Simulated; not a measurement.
# CH2NSn (SMILES N#[C][SnH2]) at UBLYP/def2-SVPD (core potential)

What is the energy change on altering one bond length of CH2NSn at UBLYP/def2-SVPD (core potential)? 

The results are computed with an electronic-structure code.

60 further runs of the same task are left out: 60 set aside as unsound or not needed. Runs told in other sessions of the task aren't counted.

### 1 The molecule

CH2NSn has 5 atoms, charge 0, and is taken as a doublet. SMILES: `N#[C][SnH2]`. The coordinates come from a PBE0-D4/def2-TZVP relaxation.

Bond lengths: N1–C2 1.154 Å, C2–Sn3 2.115 Å, Sn3–H4 1.710 Å, Sn3–H5 1.710 Å. Angles: N1–C2–Sn3 175.8°, C2–Sn3–H4 105.7°, C2–Sn3–H5 105.7°, H4–Sn3–H5 113.6°.

### 2 A single-point energy at UBLYP/def2-SVPD (core potential)

File job.yaml:

```yaml
crystal:
  periodic: [false, false, false]
  atoms:
    - {symbol: "N", position_ang: [0.833800, -1.535700, 1.665600]}
    - {symbol: C, position_ang: [0.506000, -0.851500, 0.796000]}
    - {symbol: Sn, position_ang: [0.009600, 0.331100, -0.886300]}
    - {symbol: H, position_ang: [-1.648500, 0.038200, -1.184000]}
    - {symbol: H, position_ang: [0.349000, 1.944400, -0.432600]}
basis:
  gaussian:
    orbitals: def2-SVPD
magnetization:
  spin_polarized: true
  initial_magnetization: 1
hamiltonian:
  xc: {name: BLYP}
accuracy: high
output:
  orbitals: {seedname: orbitals}
```

The run is started by

```bash
$ dft run job.yaml --threads 1 --pin off --max-ram 3480MiB --events-out events.jsonl --progress --plain --runs-dir runs
```

The log of the run:

```text
Warning: RAYON_NUM_THREADS=1 ignored (pool sized by the plan → 1); use --threads N
Functional definition: BLYP
  name "BLYP"
  parameter beta = 0.0042
  parameter a = 0.04918
  parameter b = 0.132
  parameter c = 0.2533
  parameter d = 0.349
  exchange = b88_x(beta = beta)
  correlation = lyp_c(a = a, b = b, c = c, d = d)
1938 factors; integrals over basis functions are off by at most 2.8e-9 eV
mean field evaluation 1: about -8377.7273 eV, gradient 3.6e1 eV
mean field evaluation 2: about -8266.9927 eV, gradient 1.2e2 eV
mean field evaluation 4: about -8382.1136 eV, gradient 2.6e1 eV
mean field evaluation 8: about -8384.9166 eV, gradient 2.5e-1 eV
mean field evaluation 16: about -8384.9170 eV, gradient 5.3e-5 eV
mean field -8384.91698559 eV, -308.1400157197 hartree, gradient 1.3e-8 eV, S^2 0.751071; 0 other end points of the search recorded, 0 dependent functions left out
reference -8384.91703593 eV, -308.1400175695 hartree; 19, 18 occupied and 69, 70 virtual orbitals, 1938 factors
Total energy: -8384.91703593 eV, -308.1400175695 hartree
```

It took 8.4 s on 1 thread of Arm Neoverse V2, shared host; peak memory 0.27 GiB.

### 3 The distorted shape

File run.yaml:

```yaml
crystal:
  periodic: [false, false, false]
  atoms:
    - {symbol: "N", position_ang: [1.331276, -1.447822, 1.754918]}
    - {symbol: C, position_ang: [1.003476, -0.763622, 0.885318]}
    - {symbol: Sn, position_ang: [0.507076, 0.418978, -0.796982]}
    - {symbol: H, position_ang: [-1.648500, 0.038200, -1.184000]}
    - {symbol: H, position_ang: [0.846476, 2.032278, -0.343282]}
basis:
  gaussian:
    orbitals: def2-SVPD
magnetization:
  spin_polarized: true
  initial_magnetization: 1
hamiltonian:
  xc: {name: BLYP}
accuracy: high
output: {orbitals: {seedname: orbitals}}
```

The run is started by

```bash
$ dft run run.yaml --threads 1 --pin off --max-ram 3480MiB --events-out events.jsonl --progress --plain --runs-dir runs
```

The log of the run:

```text
Warning: RAYON_NUM_THREADS=1 ignored (pool sized by the plan → 1); use --threads N
[... 9 set-up lines as earlier in the session ...]
1944 factors; integrals over basis functions are off by at most 3.2e-9 eV
mean field evaluation 1: about -8377.4445 eV, gradient 3.5e1 eV
mean field evaluation 2: about -8251.6476 eV, gradient 1.2e2 eV
mean field evaluation 4: about -8381.4586 eV, gradient 2.4e1 eV
mean field evaluation 8: about -8384.2295 eV, gradient 2.0e-1 eV
mean field evaluation 16: about -8384.2262 eV, gradient 6.6e-4 eV
mean field -8384.22616881 eV, -308.1146286710 hartree, gradient 4.7e-8 eV, S^2 0.756003; 0 other end points of the search recorded, 0 dependent functions left out
reference -8384.22622101 eV, -308.1146305896 hartree; 19, 18 occupied and 69, 70 virtual orbitals, 1944 factors
Total energy: -8384.22622101 eV, -308.1146305896 hartree
```

Run time: 8.4 s. Hardware: 1 thread of Arm Neoverse V2, shared host; peak memory 0.27 GiB.

### 4 What came out

At UBLYP/def2-SVPD (core potential):

```
                                                          quantity          value
                                         first shape: total energy  -308.14002 Eh
                   first shape: HOMO energy (highest over α and β)       -5.81 eV
                    first shape: LUMO energy (lowest over α and β)       -4.92 eV
                                                 first shape: ⟨S²⟩          0.751
                                     distorted shape: total energy  -308.11463 Eh
               distorted shape: HOMO energy (highest over α and β)       -5.99 eV
                distorted shape: LUMO energy (lowest over α and β)       -5.14 eV
                                             distorted shape: ⟨S²⟩          0.756
energy change with the Sn3–H4 bond stretched from 1.710 to 2.223 Å       0.691 eV
```

With the Sn3–H4 bond stretched from 1.710 to 2.223 Å the energy rises by 0.69 eV (66.7 kJ/mol). The first shape isn't relaxed at this level, so the change isn't measured from a minimum.
